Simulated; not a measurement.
## What each level of theory costs: C16H10, SMILES c1cc2ccc3cccc4ccc(c1)c2c34, on 1 × H100

Program: an electronic-structure code. No other job shared the machine, and each run was timed once from launch to exit. Hardware: a node with eight NVIDIA H100 80GB cards and 96 AMD EPYC 7R13 cores; a node with four NVIDIA GB200 cards and 144 Grace (Neoverse V2) cores. System services beside the runs took up to 4 cores. Precision is the program's default, which works at lower precision where that pays. Card memory is the largest of readings taken every 0.4 s, so short peaks can be missed, and it isn't given for runs under 3 s. The program fits or factors the two-electron integrals of a Gaussian basis by default.

The first rung is HF.

Commands are shown without the flags for output files and display.

```
atoms           : 26
electrons       : 106
basis           : def2-tzvp
basis functions : 556
```

Input used:

```yaml
crystal:
  periodic: [false, false, false]
  atoms:
    - { symbol: C, position_ang: [3.4900, -0.1600, 0.3400] }
    - { symbol: C, position_ang: [2.7500, -1.3300, 0.2600] }
    - { symbol: C, position_ang: [1.3500, -1.2900, 0.1200] }
    # ... 22 more atoms, left out here ...
    - { symbol: H, position_ang: [3.4500, 1.9900, 0.3600] }
basis:
  gaussian: { orbitals: def2-tzvp }
hamiltonian: { xc: hf }
```

Command for every rung:

```bash
dft run input.yaml --backend cuda --devices 1
```

Lines that stand in the other rungs' inputs in place of, or beside, those above:

```yaml
# PBE
hamiltonian: { xc: pbe }
# r2SCAN
hamiltonian: { xc: r2scan }
# PBE0
hamiltonian: { xc: pbe0 }
# wB97M-V
hamiltonian: { xc: { name: wB97M-V } }
# MP2
correlation: { method: mp2 }
# (no hamiltonian line)
# RPA on PBE0
hamiltonian: { xc: pbe0 }
correlation: { method: rpa }
# CCSD(T)
correlation: { method: ccsd_t }
# (no hamiltonian line)
```

```
      level  wall time  against HF  SCF iterations  threads  host memory (GiB)  fullest card (GiB)
         HF      2.8 s         1.0              17       96                1.3                    
        PBE      2.9 s         1.1              24       96                1.2                    
       PBE0      3.1 s         1.1              21       96                1.2                 8.3
    wB97M-V      4.2 s         1.5              20       96                1.3                  10
        MP2      4.5 s         1.6              33       96                1.2                 7.6
RPA on PBE0      5.1 s         1.8              25       96                3.9                  10
    CCSD(T)       76 s          28             107       96                5.0                  64
```

SCF iterations count the mean-field evaluations of all starts and steps, without the stability tests. Correlated methods freeze the cores.

The same inputs on other machines (1 × GB200: dft run input.yaml --backend cuda --devices 1):

```csv
level,1 × GB200
CCSD(T),42 s
HF,2.5 s
MP2,5.1 s
PBE,3.2 s
PBE0,3.3 s
RPA on PBE0,4.7 s
r2SCAN,3.8 s
wB97M-V,4.8 s
```

**Question.** How long does r2SCAN take on 1 × H100?

**Answer.** 3.2 s, 1.2 times the first rung; peak host memory 1.2 GiB, 8.2 GiB on the fullest card.
